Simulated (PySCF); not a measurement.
# Rf⁷⁴⁺, Rf⁷⁵⁺: ionisation energy in even-tempered 17s11p7d4f4g, part 2 of 2

Wanted: the ionisation energy of rutherfordium, up a ladder of methods.

PySCF 2.14.0; even-tempered 17s11p7d4f4g, the non-relativistic Hamiltonian (point nucleus). The scripts are equivalent inputs of a driver's runs. Earlier steps stand in the parts before.

## (3) Rf⁷⁵⁺: the ladder of methods

#### UHF

The input, input.py:

```python
from pyscf import gto, scf, dft, mp, cc
mol = gto.M(atom="Rf 0 0 0", charge=75, spin=1, symmetry="D2h",
            basis=gto.etbs([(0, 17, 14, 2.5), (1, 11, 19, 2.5), (2, 7, 33, 2.5), (3, 4, 81, 2.7), (4, 4, 120, 2.7)]))
mf = scf.UHF(mol)
mf.irrep_nelec = {'Ag': (6, 5), 'B1g': (1, 1), 'B2g': (1, 1), 'B3g': (1, 1), 'B1u': (2, 2), 'B2u': (2, 2), 'B3u': (2, 2)}
mf.kernel()
```

Log:

```text
damping factor = 0
level_shift factor = 0
DIIS = <class 'pyscf.scf.diis.CDIIS'>
diis_start_cycle = 1
diis_space = 10
diis_damp = 0
SCF conv_tol = 1e-09
SCF conv_tol_grad = None
number electrons alpha = 15  beta = 14
cycle= 1 E= -28913.4694292001  delta_E= -7.28e-12  |g|= 4.75e-07  |ddm|= 5.81e-07
converged SCF energy = -28913.4694292001  <S^2> = 0.75000114  2S+1 = 2.0000011
```

CPU time 8 s on a shared host, the integrals not counted.

Orbital energies by shell (radii are means over both spins):

| shell | electrons | mean orbital energy (eV) | spread (eV) | rms radius (bohr) |
| --- | --- | --- | --- | --- |
| 1s α | 1 | -135586.6 | 0 | 0.0168 |
| 1s β | 1 | -135582.1 | 0 | 0.0168 |
| 2s α | 1 | -28477.9 | 0 | 0.0653 |
| 2s β | 1 | -28472.8 | 0 | 0.0653 |
| 2p α | 3 | -27813.3 | 0 | 0.0559 |
| 2p β | 3 | -27811.0 | 0 | 0.0559 |
| 3s α | 1 | -10976.9 | 0 | 0.155 |
| 3s β | 1 | -10968.5 | 0 | 0.155 |
| 3p α | 3 | -10660.1 | 0 | 0.147 |
| 3p β | 3 | -10656.4 | 0 | 0.147 |
| 3d α | 5 | -10101.5 | 0 | 0.127 |
| 3d β | 5 | -10099.6 | 0 | 0.127 |
| 4s α | 1 | -5691.5 | 0 | 0.298 |

⟨S²⟩ = 0.750, ⟨L²⟩ = 0.00.

A non-relativistic calculation at this Z misses sizeable relativistic shifts. The p, d and f levels are scalar averages; spin-orbit coupling splits them strongly at this Z.

#### LDA

input.py differs from the last one in:

```diff
@@ -3,3 +3,3 @@
             basis=gto.etbs([(0, 17, 14, 2.5), (1, 11, 19, 2.5), (2, 7, 33, 2.5), (3, 4, 81, 2.7), (4, 4, 120, 2.7)]))
-mf = scf.UHF(mol)
+mf = dft.UKS(mol, xc="LDA,VWN")
 mf.irrep_nelec = {'Ag': (6, 5), 'B1g': (1, 1), 'B2g': (1, 1), 'B3g': (1, 1), 'B1u': (2, 2), 'B2u': (2, 2), 'B3u': (2, 2)}
```

Log:

```text
damping factor = 0
level_shift factor = 0
DIIS = <class 'pyscf.scf.diis.CDIIS'>
diis_start_cycle = 1
diis_space = 10
diis_damp = 0
SCF conv_tol = 1e-09
SCF conv_tol_grad = None
number electrons alpha = 15  beta = 14
XC functionals = LDA,VWN
    P. A. M. Dirac.,  Math. Proc. Cambridge Philos. Soc. 26, 376 (1930)
    F. Bloch.,  Z. Phys. 57, 545 (1929)
    S. H. Vosko, L. Wilk, and M. Nusair.,  Can. J. Phys. 58, 1200 (1980)
cycle= 1 E= -28900.65147979  delta_E= -0.0193  |g|= 0.0643  |ddm|= 0.0558
cycle= 2 E= -28900.6514878205  delta_E= -8.03e-06  |g|= 0.00686  |ddm|= 0.00209
cycle= 3 E= -28900.6514879497  delta_E= -1.29e-07  |g|= 0.000215  |ddm|= 0.000173
cycle= 4 E= -28900.6514879497  delta_E= -5.46e-11  |g|= 3.91e-07  |ddm|= 4.82e-06
converged SCF energy = -28900.6514879497  <S^2> = 0.75000143  2S+1 = 2.0000014
```

CPU time 1.1 s on a shared host, the integrals not counted.

#### PBE

The input, input.py:

```python
from pyscf import gto, scf, dft, mp, cc
mol = gto.M(atom="Rf 0 0 0", charge=75, spin=1, symmetry="D2h",
            basis=gto.etbs([(0, 17, 14, 2.5), (1, 11, 19, 2.5), (2, 7, 33, 2.5), (3, 4, 81, 2.7), (4, 4, 120, 2.7)]))
mf = dft.UKS(mol, xc="PBE")
mf.irrep_nelec = {'Ag': (6, 5), 'B1g': (1, 1), 'B2g': (1, 1), 'B3g': (1, 1), 'B1u': (2, 2), 'B2u': (2, 2), 'B3u': (2, 2)}
mf.kernel()
```

Log:

```text
damping factor = 0
level_shift factor = 0
DIIS = <class 'pyscf.scf.diis.CDIIS'>
diis_start_cycle = 1
diis_space = 10
diis_damp = 0
SCF conv_tol = 1e-09
SCF conv_tol_grad = None
number electrons alpha = 15  beta = 14
XC functionals = PBE
    J. P. Perdew, K. Burke, and M. Ernzerhof.,  Phys. Rev. Lett. 77, 3865 (1996)
    J. P. Perdew, K. Burke, and M. Ernzerhof.,  Phys. Rev. Lett. 78, 1396 (1997)
    J. P. Perdew, K. Burke, and M. Ernzerhof.,  Phys. Rev. Lett. 77, 3865 (1996)
    J. P. Perdew, K. Burke, and M. Ernzerhof.,  Phys. Rev. Lett. 78, 1396 (1997)
cycle= 1 E= -28913.1412750771  delta_E= -0.0112  |g|= 0.0146  |ddm|= 0.0584
cycle= 2 E= -28913.1412755925  delta_E= -5.15e-07  |g|= 0.00127  |ddm|= 0.000747
cycle= 3 E= -28913.1412755977  delta_E= -5.2e-09  |g|= 0.000107  |ddm|= 4e-05
cycle= 4 E= -28913.1412755978  delta_E= -1.06e-10  |g|= 6.51e-07  |ddm|= 2.36e-06
converged SCF energy = -28913.1412755978  <S^2> = 0.75000079  2S+1 = 2.0000008
```

CPU time 1.4 s on a shared host, the integrals not counted.

#### PBE0

The input, input.py:

```python
from pyscf import gto, scf, dft, mp, cc
mol = gto.M(atom="Rf 0 0 0", charge=75, spin=1, symmetry="D2h",
            basis=gto.etbs([(0, 17, 14, 2.5), (1, 11, 19, 2.5), (2, 7, 33, 2.5), (3, 4, 81, 2.7), (4, 4, 120, 2.7)]))
mf = dft.UKS(mol, xc="PBE0")
mf.irrep_nelec = {'Ag': (6, 5), 'B1g': (1, 1), 'B2g': (1, 1), 'B3g': (1, 1), 'B1u': (2, 2), 'B2u': (2, 2), 'B3u': (2, 2)}
mf.kernel()
```

Log:

```text
damping factor = 0
level_shift factor = 0
DIIS = <class 'pyscf.scf.diis.CDIIS'>
diis_start_cycle = 1
diis_space = 10
diis_damp = 0
SCF conv_tol = 1e-09
SCF conv_tol_grad = None
number electrons alpha = 15  beta = 14
XC functionals = PBE0
    C. Adamo and V. Barone.,  J. Chem. Phys. 110, 6158 (1999)
    M. Ernzerhof and G. E. Scuseria.,  J. Chem. Phys. 110, 5029 (1999)
cycle= 1 E= -28913.650225145  delta_E= -0.00619  |g|= 0.0124  |ddm|= 0.0446
cycle= 2 E= -28913.6502254373  delta_E= -2.92e-07  |g|= 0.000691  |ddm|= 0.000673
cycle= 3 E= -28913.6502254388  delta_E= -1.5e-09  |g|= 7.41e-05  |ddm|= 1.87e-05
cycle= 4 E= -28913.6502254388  delta_E= -3.64e-11  |g|= 4.5e-07  |ddm|= 1.8e-06
converged SCF energy = -28913.6502254388  <S^2> = 0.75000059  2S+1 = 2.0000006
```

CPU time 3.2 s on a shared host, the integrals not counted.

#### r2SCAN

The input, input.py:

```python
from pyscf import gto, scf, dft, mp, cc
mol = gto.M(atom="Rf 0 0 0", charge=75, spin=1, symmetry="D2h",
            basis=gto.etbs([(0, 17, 14, 2.5), (1, 11, 19, 2.5), (2, 7, 33, 2.5), (3, 4, 81, 2.7), (4, 4, 120, 2.7)]))
mf = dft.UKS(mol, xc="R2SCAN")
mf.irrep_nelec = {'Ag': (6, 5), 'B1g': (1, 1), 'B2g': (1, 1), 'B3g': (1, 1), 'B1u': (2, 2), 'B2u': (2, 2), 'B3u': (2, 2)}
mf.kernel()
```

Log:

```text
damping factor = 0
level_shift factor = 0
DIIS = <class 'pyscf.scf.diis.CDIIS'>
diis_start_cycle = 1
diis_space = 10
diis_damp = 0
SCF conv_tol = 1e-09
SCF conv_tol_grad = None
number electrons alpha = 15  beta = 14
XC functionals = R2SCAN
    J. W. Furness, A. D. Kaplan, J. Ning, J. P. Perdew, and J. Sun.,  J. Phys. Chem. Lett. 11, 8208-8215 (2020)
    J. W. Furness, A. D. Kaplan, J. Ning, J. P. Perdew, and J. Sun.,  J. Phys. Chem. Lett. 11, 9248-9248 (2020)
    J. W. Furness, A. D. Kaplan, J. Ning, J. P. Perdew, and J. Sun.,  J. Phys. Chem. Lett. 11, 8208-8215 (2020)
    J. W. Furness, A. D. Kaplan, J. Ning, J. P. Perdew, and J. Sun.,  J. Phys. Chem. Lett. 11, 9248-9248 (2020)
cycle= 1 E= -28914.3771554029  delta_E= -0.00555  |g|= 0.0188  |ddm|= 0.0261
cycle= 2 E= -28914.3771564185  delta_E= -1.02e-06  |g|= 0.00204  |ddm|= 0.000838
cycle= 3 E= -28914.3771564313  delta_E= -1.28e-08  |g|= 8.83e-05  |ddm|= 5.58e-05
cycle= 4 E= -28914.3771564313  delta_E= 1.82e-11  |g|= 5.37e-07  |ddm|= 1.82e-06
converged SCF energy = -28914.3771564313  <S^2> = 0.75000192  2S+1 = 2.0000019
```

CPU time 2.9 s on a shared host, the integrals not counted.

#### M06-2X

The input, input.py:

```python
from pyscf import gto, scf, dft, mp, cc
mol = gto.M(atom="Rf 0 0 0", charge=75, spin=1, symmetry="D2h",
            basis=gto.etbs([(0, 17, 14, 2.5), (1, 11, 19, 2.5), (2, 7, 33, 2.5), (3, 4, 81, 2.7), (4, 4, 120, 2.7)]))
mf = dft.UKS(mol, xc="M062X")
mf.irrep_nelec = {'Ag': (6, 5), 'B1g': (1, 1), 'B2g': (1, 1), 'B3g': (1, 1), 'B1u': (2, 2), 'B2u': (2, 2), 'B3u': (2, 2)}
mf.kernel()
```

Log:

```text
damping factor = 0
level_shift factor = 0
DIIS = <class 'pyscf.scf.diis.CDIIS'>
diis_start_cycle = 1
diis_space = 10
diis_damp = 0
SCF conv_tol = 1e-09
SCF conv_tol_grad = None
number electrons alpha = 15  beta = 14
XC functionals = M062X
    Y. Zhao and D. G. Truhlar.,  Theor. Chem. Acc. 120, 215 (2008)
    Y. Zhao and D. G. Truhlar.,  Theor. Chem. Acc. 120, 215 (2008)
cycle= 1 E= -28915.912114418  delta_E= -0.024  |g|= 0.0997  |ddm|= 0.0482
cycle= 2 E= -28915.9121225577  delta_E= -8.14e-06  |g|= 0.00591  |ddm|= 0.00167
cycle= 3 E= -28915.9121226487  delta_E= -9.1e-08  |g|= 0.000476  |ddm|= 0.000145
cycle= 4 E= -28915.9121226493  delta_E= -6.51e-10  |g|= 3.4e-07  |ddm|= 1.11e-05
converged SCF energy = -28915.9121226493  <S^2> = 0.75000019  2S+1 = 2.0000002
```

CPU time 4.9 s on a shared host, the integrals not counted.

#### M06

The input, input.py:

```python
from pyscf import gto, scf, dft, mp, cc
mol = gto.M(atom="Rf 0 0 0", charge=75, spin=1, symmetry="D2h",
            basis=gto.etbs([(0, 17, 14, 2.5), (1, 11, 19, 2.5), (2, 7, 33, 2.5), (3, 4, 81, 2.7), (4, 4, 120, 2.7)]))
mf = dft.UKS(mol, xc="M06")
mf.irrep_nelec = {'Ag': (6, 5), 'B1g': (1, 1), 'B2g': (1, 1), 'B3g': (1, 1), 'B1u': (2, 2), 'B2u': (2, 2), 'B3u': (2, 2)}
mf.kernel()
```

Log:

```text
damping factor = 0
level_shift factor = 0
DIIS = <class 'pyscf.scf.diis.CDIIS'>
diis_start_cycle = 1
diis_space = 10
diis_damp = 0
SCF conv_tol = 1e-09
SCF conv_tol_grad = None
number electrons alpha = 15  beta = 14
XC functionals = M06
    Y. Zhao and D. G. Truhlar.,  Theor. Chem. Acc. 120, 215 (2008)
    Y. Zhao and D. G. Truhlar.,  Theor. Chem. Acc. 120, 215 (2008)
cycle= 1 E= -28913.6725076915  delta_E= -0.00598  |g|= 0.212  |ddm|= 0.0778
cycle= 2 E= -28913.672509205  delta_E= -1.51e-06  |g|= 0.00324  |ddm|= 0.00134
cycle= 3 E= -28913.6725092228  delta_E= -1.78e-08  |g|= 0.000319  |ddm|= 6.06e-05
cycle= 4 E= -28913.6725092231  delta_E= -2.84e-10  |g|= 4.82e-06  |ddm|= 7.41e-06
converged SCF energy = -28913.6725092231  <S^2> = 0.75000581  2S+1 = 2.0000058
```

CPU time 4.8 s on a shared host, the integrals not counted.

#### MP2 (outer shells)

The input, input.py:

```python
from pyscf import gto, scf, dft, mp, cc
mol = gto.M(atom="Rf 0 0 0", charge=75, spin=1, symmetry="D2h",
            basis=gto.etbs([(0, 17, 14, 2.5), (1, 11, 19, 2.5), (2, 7, 33, 2.5), (3, 4, 81, 2.7), (4, 4, 120, 2.7)]))
mf = scf.UHF(mol)
mf.irrep_nelec = {'Ag': (6, 5), 'B1g': (1, 1), 'B2g': (1, 1), 'B3g': (1, 1), 'B1u': (2, 2), 'B2u': (2, 2), 'B3u': (2, 2)}
mf.kernel()
mp.UMP2(mf, frozen=5).kernel()
```

The driver printed no log here.

It used 2.7 s of CPU time after the integrals (shared host).

With 19 electrons correlated, the MP2 correlation energy is -0.85077 hartree (-0.29740 same spin, -0.55337 opposite spin); the SCS form gives -0.76318. Largest pairs of shells: 3d-3d -0.4156, 3p-3d -0.2301, 3p-3p -0.0642, 3s-3d -0.0481, 3d-4s -0.0418.

Radial density 4πr²ρ of Rf⁷⁵⁺ at UHF:

| r (bohr) | density | spin density |
| --- | --- | --- |
| 0.000224 | 0.491 | 0.002 |
| 0.000378 | 1.35 | 0.006 |
| 0.000635 | 3.61 | 0.016 |
| 0.00107 | 9.34 | 0.042 |
| 0.00180 | 22.7 | 0.101 |
| 0.00302 | 49.8 | 0.218 |
| 0.00508 | 92.2 | 0.375 |
| 0.00855 | 130 | 0.407 |
| 0.0144 | 129 | 0.105 |
| 0.0242 | 133 | 0.214 |
| 0.0407 | 187 | 1.098 |
| 0.0684 | 156 | -0.007 |
| 0.115 | 164 | 2.238 |
| 0.194 | 52.2 | 0.922 |
| 0.326 | 5.06 | 4.380 |
| 0.548 | 0.0750 | 0.075 |

## (4) How the shells move

Highest occupied Hartree-Fock shell of each state: Rf⁷⁴⁺ 4s at -5605.4 eV; Rf⁷⁵⁺ 4s α at -5691.5 eV.

## (5) The energy differences

Ionisation energy: Rf⁷⁴⁺ [Ar] 3d10 4s2 (1S) → Rf⁷⁵⁺ [Ar] 3d10 4s1 (2S).

| method | value (eV) | less the reference (eV) | CPU time, both states (s) |
| --- | --- | --- | --- |
| UHF | 5605.2 | -864.8 | 28 |
| LDA | 5614.8 | -855.2 | 2.2 |
| PBE | 5616.4 | -853.6 | 3.2 |
| PBE0 | 5613.9 | -856.1 | 6.5 |
| r2SCAN | 5607.3 | -862.7 | 5.9 |
| M06-2X | 5612.4 | -857.6 | 9.8 |
| M06 | 5610.4 | -859.6 | 9.6 |
| MP2 (outer shells) | 5609.6 | -860.4 | 34 |
| SCS-MP2 (outer shells) | 5610.0 | -860.0 | 34 |

Reference: 6470 ± 90 eV (theoretical estimate listed by NIST; NIST Atomic Spectra Database, ionization energies). The calculation is non-relativistic, so it cannot be held against the reference.

Times are CPU seconds on a shared host without the integrals; correlated rows include their Hartree-Fock run, whose time holds the symmetry-adapted start and any spin-orbit constants, while functionals begin from orbitals already made.

## (6) What came out

What follows sums up all 2 parts.

```
                quantity                                                          value
ionisation energy, Rf⁷⁴⁺  UHF 5605.2, MP2 (outer shells) 5609.6 eV; reference 6470 ± 90
```

In words: The methods span 11.145 eV, from UHF (5605.2) to PBE (5616.4). The reference is uncertain or not like for like (spin-orbit coupling or other relativistic terms), so no ranking of close methods is drawn. All values hold for this basis alone; no basis-set limit was taken.
